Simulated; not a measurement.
# ReOs: one candidate of a structure search, part 2 of 2

Aim: relax a trial structure of ReOs and see where it ends.

DFT PBE, scalar-relativistic, plane waves, PAW. Earlier steps stand in the parts before.

## Step 5: Full relaxation

The end of the coarse run is made exact in the group found at a tolerance of 0.06 Å and reduced to its primitive cell.

The input, input.yaml:

```yaml
crystal:
  lattice:
    - [2.7568674758, 0.0, 0.0]
    - [-1.3784337379, 2.3875172689, 0.0]
    - [0.0, 0.0, 4.903846819]
  atoms:
    - { symbol: Re, position: [0.0, 0.0, 0.0] }
    - { symbol: Os, position: [0.0, 0.0, 0.5] }
basis:
  ecutwfc: 420
kpoints:
  mp_grid: { grid: [24, 24, 12] }
hamiltonian:
  xc: pbe
scf:
  occupations: { method: gaussian, width: 0.1 }
output:
  forces: true
  stress: true
  eigenvalues: true
relax:
  adjacent_minimum: "off"
  f_tol: 0.01
  max_steps: 80
  cell: { stress_tol: 0.05 }
```

The run is started by

```bash
$ dft run input.yaml --threads 1 --pin off --max-ram 2560MiB --backend cpu --events-out ev --progress --plain --runs-dir out
```

The log of the run:

```text
Warning: RAYON_NUM_THREADS=1 ignored (pool sized by the plan → 1); use --threads N
Engine: dft, x86_64-unknown-linux-gnu
Pseudopotentials: kind: paw
Pseudopotential: Re, paw, valence charge 15, recommended cutoff 420 eV (normal), Re.paw
Pseudopotential: Os, paw, valence charge 16, recommended cutoff 420 eV (normal), Os.paw
Functional definition: PBE
  parameter kappa = 0.804
  parameter beta = 0.06672455060314922
  exchange = pbe_x(kappa = kappa, mu = beta*pi^2/3)
  correlation = pbe_c(beta = beta)
Crystal: 2 atoms, lattice volume = 32.277 Å³
Basis set: ecut = 420 eV, 647 PW (Γ), exchange–correlation on 40×40×72 points (8 copies of the dense FFT grid, shifted against one another)
Bands: 20, of which v1, the nominal top of the filled ones, is band 16 counted from 1 (15 counted from 0)
Symmetry: 24 space group operations
Space group: P6/mmm (ITA 191), of the structure as read, at distance tolerance 3.2e-5 Å
k-points: 427 of 6912
Non-local potential: Re, projectors of the file, l = 0: 3, l = 1: 2, l = 2: 2, l = 3: 1
Non-local potential: Os, projectors of the file, l = 0: 3, l = 1: 2, l = 2: 2, l = 3: 1
PAW form: soft (Blöchl's): semilocal exchange-correlation on the pseudo side does not see the compensation charge
PAW one-centre angular grid: Re, 590 points (default); XC on 64 Gauss nodes
PAW one-centre angular grid: Os, 590 points (default); XC on 64 Gauss nodes
Initial density: superposition of atomic densities (neutral atoms: chi_scale 0, normalization atom), corrected by the library's trained network
Initial wavefunctions: pseudopotential atomic-orbital guess
Functional: x = pbe(κ = 0.804, μ = 0.2195149727645171), c = pbe(β = 0.06672455060314922)
SCF iter   1: F=—  HF=-22250.458056 eV  |F-HF|=—  |Δ(HF+E_count)|=         —  Δρ=7.27e-3  dr2=2.15e-2  ethr=1.77e-3  ⟨swp⟩=4.6  Hψ=33815  notcnv=0
preconditioner: auto → Kerker (q_TF=auto, 2.710 Å⁻¹)  [metal: Δε(μ)=0.007 eV  Ē_g=5.930 eV  σ=0.100 eV  W_gap=0.04  n_scr=10 (ndim 8)  ℏωp=25.3 eV  f_vac=0.000  D(μ)=2.37/eV (n_scr^D=22)]
SCF iter   2: F=—  HF=-22250.458605 eV  |F-HF|=—  |Δ(HF+E_count)|=   5.49e-4  Δρ=4.12e-3  dr2=7.24e-3  ethr=6.93e-5  ⟨swp⟩=1.0  Hψ=11956  notcnv=0
SCF iter   3: F=—  HF=-22250.458494 eV  |F-HF|=—  |Δ(HF+E_count)|=   1.11e-4  Δρ=3.55e-4  dr2=4.38e-5  ethr=2.33e-5  ⟨swp⟩=1.0  Hψ=8386  notcnv=0
SCF iter   4: F=—  HF=-22250.458497 eV  |F-HF|=—  |Δ(HF+E_count)|=   3.25e-6  Δρ=6.89e-5  dr2=1.81e-6  ethr=1.41e-7  ⟨swp⟩=2.3  Hψ=10790  notcnv=0
SCF iter   5: F=—  HF=-22250.458497 eV  |F-HF|=—  |Δ(HF+E_count)|=   2.19e-7  Δρ=1.44e-5  dr2=1.43e-7  ethr=5.84e-9  ⟨swp⟩=2.3  Hψ=12051  notcnv=0
SCF iter   6: F=-22250.458497 eV  HF=-22250.458497 eV  |F-HF|=4.37e-11  |Δ(HF+E_count)|=   1.62e-8  Δρ=3.68e-6  dr2=2.45e-9  ethr=3.23e-10  ⟨swp⟩=5.0  Hψ=27643  notcnv=0
SCF 1 converged in 6 iterations: F = -22250.458497 eV  dr2 = 2.45e-9
relax step   1: F+E_penalty+E_count = -22250.45849667 eV  Δ(F+E_penalty+E_count) = +0.000e0 eV  max|allowed force component| = 2.671e-32 eV/Å  Δτ_max = 0.0000 Å  P = -1.022 GPa  Ω = 32.277 Å³  (6 SCF iters, dr2 threshold 1.00e-7 eV, accepted)
Crystal: 2 atoms, lattice volume = 31.769 Å³
Basis set: ecut = 420 eV, 635 PW (Γ), exchange–correlation on 40×40×72 points (8 copies of the dense FFT grid, shifted against one another)
Initial density: handed on by an earlier stage of this run
Initial wavefunctions: those handed on with the density
iter 1 solved again at ethr=3.61e-5 eV; its pass at ethr=3.10e-3 eV (dr2=1.12e-2 eV) is discarded
SCF iter   1: F=—  HF=-22250.457078 eV  |F-HF|=—  |Δ(HF+E_count)|=         —  Δρ=3.30e-3  dr2=1.11e-2  ethr=3.61e-5  ⟨swp⟩=1.0  Hψ=42663  notcnv=0
preconditioner: auto → Kerker (q_TF=auto, 2.717 Å⁻¹)  [metal: Δε(μ)=0.001 eV  Ē_g=6.022 eV  σ=0.100 eV  W_gap=0.01  n_scr=10 (ndim 8)  ℏωp=25.5 eV  f_vac=0.000  D(μ)=2.30/eV (n_scr^D=22)]
SCF iter   2: F=—  HF=-22250.456390 eV  |F-HF|=—  |Δ(HF+E_count)|=   6.88e-4  Δρ=1.87e-3  dr2=3.86e-3  ethr=3.59e-5  ⟨swp⟩=1.0  Hψ=8540  notcnv=0
SCF iter   3: F=—  HF=-22250.456005 eV  |F-HF|=—  |Δ(HF+E_count)|=   3.85e-4  Δρ=2.52e-4  dr2=2.92e-5  ethr=1.24e-5  ⟨swp⟩=1.0  Hψ=8541  notcnv=0
SCF iter   4: F=—  HF=-22250.456002 eV  |F-HF|=—  |Δ(HF+E_count)|=   3.36e-6  Δρ=3.76e-5  dr2=3.56e-7  ethr=9.43e-8  ⟨swp⟩=2.7  Hψ=11709  notcnv=0
iter 5 did not close the SCF: its close was put off for the readings that it lacked (scf_convergence_deferred on its scf_iter line)
SCF iter   5: F=-22250.456002 eV  HF=-22250.456002 eV  |F-HF|=3.44e-9  |Δ(HF+E_count)|=   6.45e-8  Δρ=6.70e-6  dr2=1.20e-8  ethr=1.15e-9  ⟨swp⟩=2.2  Hψ=12724  notcnv=0
SCF iter   6: F=-22250.456002 eV  HF=-22250.456002 eV  |F-HF|=5.82e-11  |Δ(HF+E_count)|=   1.01e-9  Δρ=1.47e-6  dr2=3.79e-10  ethr=3.87e-11  ⟨swp⟩=2.0  Hψ=24220  notcnv=0
SCF 2 converged in 6 iterations: F = -22250.456002 eV  dr2 = 3.79e-10
relax step   2: F+E_penalty+E_count = -22250.45600166 eV  Δ(F+E_penalty+E_count) = +2.495e-3 eV  max|allowed force component| = 1.732e-32 eV/Å  Δτ_max = 0.0000 Å  P = +3.379 GPa  Ω = 31.769 Å³  energy of the carried Pulay correction = +3.278e-4 eV  (6 SCF iters, dr2 threshold 2.00e-7 eV, rejected (line search))
Crystal: 2 atoms, lattice volume = 32.253 Å³
iter 1 solved again at ethr=2.24e-5 eV; its pass at ethr=3.10e-3 eV (dr2=6.95e-3 eV) is discarded
SCF iter   1: F=—  HF=-22250.460525 eV  |F-HF|=—  |Δ(HF+E_count)|=         —  Δρ=2.48e-3  dr2=6.91e-3  ethr=2.24e-5  ⟨swp⟩=1.0  Hψ=43884  notcnv=0
preconditioner: auto → Kerker (q_TF=auto, 2.710 Å⁻¹)  [metal: Δε(μ)=0.004 eV  Ē_g=5.920 eV  σ=0.100 eV  W_gap=0.02  n_scr=10 (ndim 8)  ℏωp=25.3 eV  f_vac=0.000  D(μ)=2.38/eV (n_scr^D=22)]
SCF iter   2: F=—  HF=-22250.460173 eV  |F-HF|=—  |Δ(HF+E_count)|=   3.53e-4  Δρ=1.39e-3  dr2=2.39e-3  ethr=2.23e-5  ⟨swp⟩=1.0  Hψ=8540  notcnv=0
SCF iter   3: F=—  HF=-22250.459971 eV  |F-HF|=—  |Δ(HF+E_count)|=   2.02e-4  Δρ=1.88e-4  dr2=1.50e-5  ethr=7.72e-6  ⟨swp⟩=1.0  Hψ=8541  notcnv=0
SCF iter   4: F=—  HF=-22250.459970 eV  |F-HF|=—  |Δ(HF+E_count)|=   1.04e-6  Δρ=2.73e-5  dr2=2.37e-7  ethr=4.84e-8  ⟨swp⟩=2.6  Hψ=11837  notcnv=0
SCF iter   5: F=—  HF=-22250.459970 eV  |F-HF|=—  |Δ(HF+E_count)|=   1.09e-7  Δρ=5.36e-6  dr2=6.76e-9  ethr=7.64e-10  ⟨swp⟩=2.3  Hψ=14255  notcnv=0
SCF iter   6: F=—  HF=-22250.459970 eV  |F-HF|=—  |Δ(HF+E_count)|=  1.71e-10  Δρ=9.94e-7  dr2=2.61e-10  ethr=2.18e-11  ⟨swp⟩=2.1  Hψ=11250  notcnv=0
SCF iter   7: F=-22250.459970 eV  HF=-22250.459970 eV  |F-HF|=3.64e-12  |Δ(HF+E_count)|=  4.73e-11  Δρ=1.92e-7  dr2=1.10e-11  ethr=1.00e-12  ⟨swp⟩=5.1  Hψ=33882  notcnv=0
the search or the solves at the SCF's close seem to have found levels that the self-consistency loop had missed (the run counts 1). By its estimate they hold under 1e-12 electrons; where the run keeps them, the occupations were computed again with them
SCF 3 converged in 7 iterations: F = -22250.459970 eV  dr2 = 1.10e-11
relax step   3: F+E_penalty+E_count = -22250.45996983 eV  Δ(F+E_penalty+E_count) = -1.473e-3 eV  max|allowed force component| = 2.876e-32 eV/Å  Δτ_max = 0.0000 Å  P = -1.031 GPa  Ω = 32.253 Å³  energy of the carried Pulay correction = +5.228e-6 eV  (7 SCF iters, accepted)
Crystal: 2 atoms, lattice volume = 32.126 Å³
iter 1 solved again at ethr=9.21e-7 eV; its pass at ethr=3.10e-3 eV (dr2=2.85e-4 eV) is discarded
SCF iter   1: F=—  HF=-22250.460449 eV  |F-HF|=—  |Δ(HF+E_count)|=         —  Δρ=5.12e-4  dr2=2.93e-4  ethr=9.21e-7  ⟨swp⟩=2.5  Hψ=42043  notcnv=0
preconditioner: auto → Kerker (q_TF=auto, 2.712 Å⁻¹)  [metal: Δε(μ)=0.002 eV  Ē_g=5.946 eV  σ=0.100 eV  W_gap=0.01  n_scr=10 (ndim 8)  ℏωp=25.4 eV  f_vac=0.000  D(μ)=2.39/eV (n_scr^D=22)]
SCF iter   2: F=—  HF=-22250.460436 eV  |F-HF|=—  |Δ(HF+E_count)|=   1.29e-5  Δρ=2.82e-4  dr2=9.93e-5  ethr=9.21e-7  ⟨swp⟩=1.0  Hψ=8540  notcnv=0
SCF iter   3: F=—  HF=-22250.460429 eV  |F-HF|=—  |Δ(HF+E_count)|=   7.50e-6  Δρ=3.72e-5  dr2=8.12e-7  ethr=3.20e-7  ⟨swp⟩=1.0  Hψ=8541  notcnv=0
iter 4 did not close the SCF: its close was put off for the readings that it lacked (scf_convergence_deferred on its scf_iter line)
SCF iter   4: F=-22250.460429 eV  HF=-22250.460429 eV  |F-HF|=5.65e-9  |Δ(HF+E_count)|=   1.64e-7  Δρ=5.85e-6  dr2=1.17e-8  ethr=2.62e-9  ⟨swp⟩=1.6  Hψ=9836  notcnv=0
iter 5 did not close the SCF: its close was put off for the readings that it lacked (scf_convergence_deferred on its scf_iter line)
SCF iter   5: F=-22250.460429 eV  HF=-22250.460429 eV  |F-HF|=1.75e-10  |Δ(HF+E_count)|=   3.46e-9  Δρ=1.40e-6  dr2=4.79e-10  ethr=3.77e-11  ⟨swp⟩=2.2  Hψ=11749  notcnv=0
SCF iter   6: F=-22250.460429 eV  HF=-22250.460429 eV  |F-HF|=1.46e-11  |Δ(HF+E_count)|=  3.64e-12  Δρ=2.30e-7  dr2=9.81e-12  ethr=1.55e-12  ⟨swp⟩=1.0  Hψ=22948  notcnv=0
SCF 4 converged in 6 iterations: F = -22250.460429 eV  dr2 = 9.81e-12
relax step   4: F+E_penalty+E_count = -22250.46042880 eV  Δ(F+E_penalty+E_count) = -4.590e-4 eV  max|allowed force component| = 2.671e-32 eV/Å  Δτ_max = 0.0000 Å  P = +0.138 GPa  Ω = 32.126 Å³  energy of the carried Pulay correction = +9.230e-5 eV  (6 SCF iters, dr2 threshold 2.00e-7 eV, accepted)
Crystal: 2 atoms, lattice volume = 32.141 Å³
iter 1 solved again at ethr=1.78e-8 eV; its pass at ethr=3.10e-3 eV (dr2=5.52e-6 eV) is discarded
SCF iter   1: F=—  HF=-22250.460425 eV  |F-HF|=—  |Δ(HF+E_count)|=         —  Δρ=7.04e-5  dr2=5.63e-6  ethr=1.78e-8  ⟨swp⟩=2.0  Hψ=41767  notcnv=0
preconditioner: auto → Kerker (q_TF=auto, 2.712 Å⁻¹)  [metal: Δε(μ)=0.003 eV  Ē_g=5.943 eV  σ=0.100 eV  W_gap=0.02  n_scr=10 (ndim 8)  ℏωp=25.4 eV  f_vac=0.000  D(μ)=2.38/eV (n_scr^D=22)]
SCF iter   2: F=—  HF=-22250.460425 eV  |F-HF|=—  |Δ(HF+E_count)|=   1.31e-7  Δρ=3.90e-5  dr2=1.92e-6  ethr=1.78e-8  ⟨swp⟩=1.0  Hψ=8540  notcnv=0
iter 3 did not close the SCF: its close was put off for the readings that it lacked (scf_convergence_deferred on its scf_iter line)
SCF iter   3: F=-22250.460425 eV  HF=-22250.460425 eV  |F-HF|=1.18e-8  |Δ(HF+E_count)|=   1.51e-7  Δρ=5.20e-6  dr2=1.50e-8  ethr=6.19e-9  ⟨swp⟩=1.0  Hψ=8541  notcnv=0
iter 4 did not close the SCF: its close was put off for the readings that it lacked (scf_convergence_deferred on its scf_iter line)
SCF iter   4: F=-22250.460425 eV  HF=-22250.460425 eV  |F-HF|=1.06e-10  |Δ(HF+E_count)|=   3.13e-9  Δρ=8.10e-7  dr2=2.25e-10  ethr=4.85e-11  ⟨swp⟩=1.7  Hψ=10041  notcnv=0
iter 5 did not close the SCF: its close was put off for the readings that it lacked (scf_convergence_deferred on its scf_iter line)
SCF iter   5: F=-22250.460425 eV  HF=-22250.460425 eV  |F-HF|=1.09e-11  |Δ(HF+E_count)|=  5.09e-11  Δρ=1.91e-7  dr2=8.71e-12  ethr=1.00e-12  ⟨swp⟩=2.1  Hψ=11200  notcnv=0
SCF iter   6: F=-22250.460425 eV  HF=-22250.460425 eV  |F-HF|=0.00e0  |Δ(HF+E_count)|=  7.28e-12  Δρ=3.04e-8  dr2=1.66e-13  ethr=1.00e-12  ⟨swp⟩=1.0  Hψ=18788  notcnv=0
SCF 5 converged in 6 iterations: F = -22250.460425 eV  dr2 = 1.66e-13
relax step   5: F+E_penalty+E_count = -22250.46042507 eV  Δ(F+E_penalty+E_count) = +3.739e-6 eV  max|allowed force component| = 1.236e-32 eV/Å  Δτ_max = 0.0000 Å  P = -0.001 GPa  Ω = 32.141 Å³  energy of the carried Pulay correction = +8.197e-5 eV  (6 SCF iters, dr2 threshold 4.98e-8 eV, accepted)
Initial wavefunctions: pseudopotential atomic-orbital guess (no wavefunctions were taken with the density)
iter 1 solved again at ethr=3.38e-8 eV; its pass at ethr=3.10e-3 eV (dr2=1.05e-5 eV) is discarded
SCF iter   1: F=—  HF=-22250.460341 eV  |F-HF|=—  |Δ(HF+E_count)|=         —  Δρ=5.04e-5  dr2=3.31e-8  ethr=3.38e-8  ⟨swp⟩=3.0  Hψ=56727  notcnv=0
preconditioner: auto → Kerker (q_TF=auto, 2.712 Å⁻¹)  [metal: Δε(μ)=0.004 eV  Ē_g=5.943 eV  σ=0.100 eV  W_gap=0.02  n_scr=10 (ndim 8)  ℏωp=25.4 eV  f_vac=0.000  D(μ)=2.38/eV (n_scr^D=22)]
SCF iter   2: F=—  HF=-22250.460340 eV  |F-HF|=—  |Δ(HF+E_count)|=   2.43e-7  Δρ=2.57e-5  dr2=8.51e-9  ethr=1.07e-10  ⟨swp⟩=2.3  Hψ=14039  notcnv=0
SCF iter   3: F=—  HF=-22250.460341 eV  |F-HF|=—  |Δ(HF+E_count)|=   3.95e-7  Δρ=6.71e-7  dr2=5.30e-11  ethr=2.75e-11  ⟨swp⟩=2.8  Hψ=15505  notcnv=0
iter 4 did not close the SCF: its close was put off for the readings that it lacked (scf_convergence_deferred on its scf_iter line)
SCF iter   4: F=-22250.460341 eV  HF=-22250.460341 eV  |F-HF|=7.28e-12  |Δ(HF+E_count)|=  4.37e-11  Δρ=9.41e-8  dr2=9.48e-13  ethr=1.00e-12  ⟨swp⟩=1.0  Hψ=8540  notcnv=0
iter 5 did not close the SCF: its close was put off for the readings that it lacked (scf_convergence_deferred on its scf_iter line)
SCF iter   5: F=-22250.460341 eV  HF=-22250.460341 eV  |F-HF|=7.28e-12  |Δ(HF+E_count)|=  7.28e-12  Δρ=2.27e-8  dr2=1.25e-13  ethr=1.00e-12  ⟨swp⟩=1.0  Hψ=8540  notcnv=0
iter 6 did not close the SCF: its close was put off for the readings that it lacked (scf_convergence_deferred on its scf_iter line)
SCF iter   6: F=-22250.460341 eV  HF=-22250.460341 eV  |F-HF|=7.28e-12  |Δ(HF+E_count)|=    0.00e0  Δρ=7.31e-9  dr2=1.65e-14  ethr=1.00e-12  ⟨swp⟩=1.0  Hψ=8540  notcnv=0
iter 7 did not close the SCF: its close was put off for the readings that it lacked (scf_convergence_deferred on its scf_iter line)
SCF iter   7: F=-22250.460341 eV  HF=-22250.460341 eV  |F-HF|=7.28e-12  |Δ(HF+E_count)|=    0.00e0  Δρ=1.70e-9  dr2=7.64e-16  ethr=1.00e-12  ⟨swp⟩=1.0  Hψ=8540  notcnv=0
SCF iter   8: F=-22250.460341 eV  HF=-22250.460341 eV  |F-HF|=1.09e-11  |Δ(HF+E_count)|=  7.28e-12  Δρ=3.88e-10  dr2=5.72e-17  ethr=1.00e-12  ⟨swp⟩=1.6  Hψ=19235  notcnv=0
SCF 6 converged in 8 iterations: F = -22250.460341 eV  dr2 = 5.72e-17
relax step   6: F+E_penalty+E_count = -22250.46034080 eV  Δ(F+E_penalty+E_count) = +8.426e-5 eV  max|allowed force component| = 4.930e-32 eV/Å  Δτ_max = 0.0000 Å  P = +0.000 GPa  Ω = 32.141 Å³  stress off target by 5.81e-4 GPa  SCF on the basis re-selected at this cell (its energy is not comparable with the rows above)  (8 SCF iters)
basis re-selected at this cell: Δ(F+E_penalty+E_count) = +8.426e-5 eV, ΔP = +0.001 GPa vs the last step (what re-selecting the basis moved, of the pressure what is left beyond the Pulay correction that the steps carried, after the strain that the cell walked since its last selection, with what the two solves' SCF thresholds leave and, on support functions, any second-order correction that the steps lacked; it is no measure of the basis error at this ecutwfc). This SCF's stress stands 5.81e-4 GPa from its target on what of the cell is left free (relax.cell.stress_tol is 5.00e-2 GPa) and its largest allowed force component is 4.93e-32 eV/Å (relax.f_tol is 1.00e-2 eV/Å): within both
SCF converged after 8 iterations
Free energy (F): -22250.460341 eV
Harris-Foulkes:  -22250.460341 eV  (|F-HF|=1.09e-11)
Internal energy: -22250.448428 eV  (E = F + TS)
E sigma→0 (E₀):  -22250.454384 eV
Entropy (-TS):   -0.011913 eV (-5.957 meV/atom)
Fermi energy:    22.105518 eV
--- Per-component energies (eV) ---
  E_band       = -225.933157
  E_kinetic    = 1102.037804
  E_local      = -1842.633029  (includes V_loc(G=0)·N_el)
  E_nonlocal   = 49.292895
  E_hartree    = 702.431254
  E_xc         = -668.738787
  E_vxc        = -585.584784  (∫ρ·V_xc dr)
  E_paw        = -17671.529646  (= ΣΔE_a)
  E_vpaw       = -353.908404  (= ΣTr[D̂ρ^β])
  E_aug_tail   = -0.000147  (compensation charges beyond the density's cutoff)
  E_ewald      = -3921.308773
  E_smearing   = -0.011913  (= −TS)
  E_closure    = 0.000000  (closes the sum)
  Σ components = -22250.460341   (vs F -22250.460341, Δ=0.00e0)
--- Forces (eV/Å), atoms counted from 1 ---
  atom   1  Re     0.00000000    -0.00000000     0.00000000
  atom   2  Os    -0.00000000     0.00000000     0.00000000
  max |Σ_I F_I| component: 9.86e-32 eV/Å
--- Stress (GPa, compression-positive) ---
        0.000581      -0.000000       0.000000
        0.000000       0.000581       0.000000
        0.000000       0.000000      -0.000462
  P = ⅓ Tr σ = 0.0002 GPa (0.002 kbar)
--- Band table (eV; the first three rows and the last of 427) ---
  k-point 0: bands = ["-64.0752", "-58.1145", "-23.8296", "-23.1312", "-23.1312", "-20.0557", "-19.4664", "-19.4664", "12.3852", "16.0567", "16.2413", "19.7512", "19.7512", "20.9849", "20.9849", "21.0886", "21.0886", "21.1750", "25.4311", "25.4311"]
  k-point 1: bands = ["-64.0751", "-58.1146", "-23.8203", "-23.1311", "-23.1311", "-20.0695", "-19.4665", "-19.4665", "12.4510", "16.0495", "16.2409", "19.7634", "19.7634", "20.9688", "20.9688", "21.1380", "21.1407", "21.1407", "25.3305", "25.3305"]
  k-point 2: bands = ["-64.0750", "-58.1148", "-23.7946", "-23.1309", "-23.1309", "-20.1072", "-19.4669", "-19.4669", "12.6415", "15.8558", "16.4289", "19.7985", "19.7985", "20.9233", "20.9233", "20.9951", "21.2948", "21.2948", "25.0472", "25.0472"]
  k-point 426: bands = ["-64.0138", "-58.0276", "-23.6225", "-23.6225", "-23.5736", "-20.1208", "-20.1208", "-20.1157", "18.1264", "18.1264", "18.1431", "18.1431", "20.5499", "21.0016", "21.0016", "21.1064", "21.1064", "21.1588", "27.9156", "28.5755"]
--- Relaxed structure (5 steps of the walk, 4 accepted, 1 SCFs on fresh bases) ---
  F+E_penalty+E_count = -22250.46034080 eV   max|allowed force component| = 4.930e-32 eV/Å   (the final SCF, on the basis selected at the relaxed cell)
  cell:  # Å, volume = 32.1412 Å³
    - [2.7471235422274467, 1.302806660290193e-36, 0.0]
    - [-1.3735617711137234, 2.379078774903262, 0.0]
    - [0.0, 0.0, 4.917846974881132]
  atoms:
    - { symbol: Re, position: [-9.705605286867831e-38, 7.877601497635676e-38, 0.0] }
    - { symbol: Os, position: [9.705605286867831e-38, -7.877601497635676e-38, 0.49999999999999994] }
```

Run time: 89 s. Hardware: 1 thread of AMD EPYC 7R13 (Zen 3), shared host; peak memory 0.56 GiB.

Step by step:

```
step  E - E(step 1) (eV/cell)  largest force component (eV/Å)  pressure (GPa)  volume (Å³)
   1                   0.0000                          0.0000           -1.02        32.28
   2                   0.0025                          0.0000            3.38        31.77
   3                  -0.0015                          0.0000           -1.03        32.25
   4                  -0.0019                          0.0000            0.14        32.13
   5                  -0.0019                          0.0000            0.00        32.14
   6                  -0.0018                          0.0000            0.00        32.14
```

Step 1 is the start. Step 6 repeats the geometry before it on a plane-wave basis chosen anew for that cell, so its energy need not be comparable with the rows above. Step 2 was tried and not accepted.

|  | before | after | change |
| --- | --- | --- | --- |
| a (Å) | 2.757 | 2.747 | -0.4 % |
| b (Å) | 2.757 | 2.747 | -0.4 % |
| c (Å) | 4.904 | 4.918 | +0.3 % |
| volume (Å³/atom) | 16.14 | 16.07 | -0.4 % |
| shortest distance (Å) | 2.452 | 2.459 | +0.3 % |
| space group (0.01 Å) | P6/mmm | P6/mmm | same |

Forces and stress were held to the start's 24 operations: a distortion of lower symmetry was not tested.

## Step 6: Results

The summary covers parts 1 to 2. Changes of volume or cell count from the first structure of part 1.

| quantity | value |
| --- | --- |
| symmetry at the end (tolerance 0.05 Å) | space group P6/mmm (No. 191) |
| conventional cell | a = 2.747 Å, b = 2.747 Å, c = 4.918 Å, α = 90.00°, β = 90.00°, γ = 120.00° |
| volume | 16.07 Å³/atom |
| energy over the elements | +1.08 eV/atom |
| gap on the mesh | none (metal) |

The space group P6/mmm (No. 191) is kept, and the volume per atom shrinks by 2.2 % from the first guess. The formation energy is positive, so the separate elements lie lower. No finished test with a distortion of lower symmetry is shown, so the end may be a saddle point. Spin-orbit coupling is left out for Os, Re. Other magnetic orders were not searched.
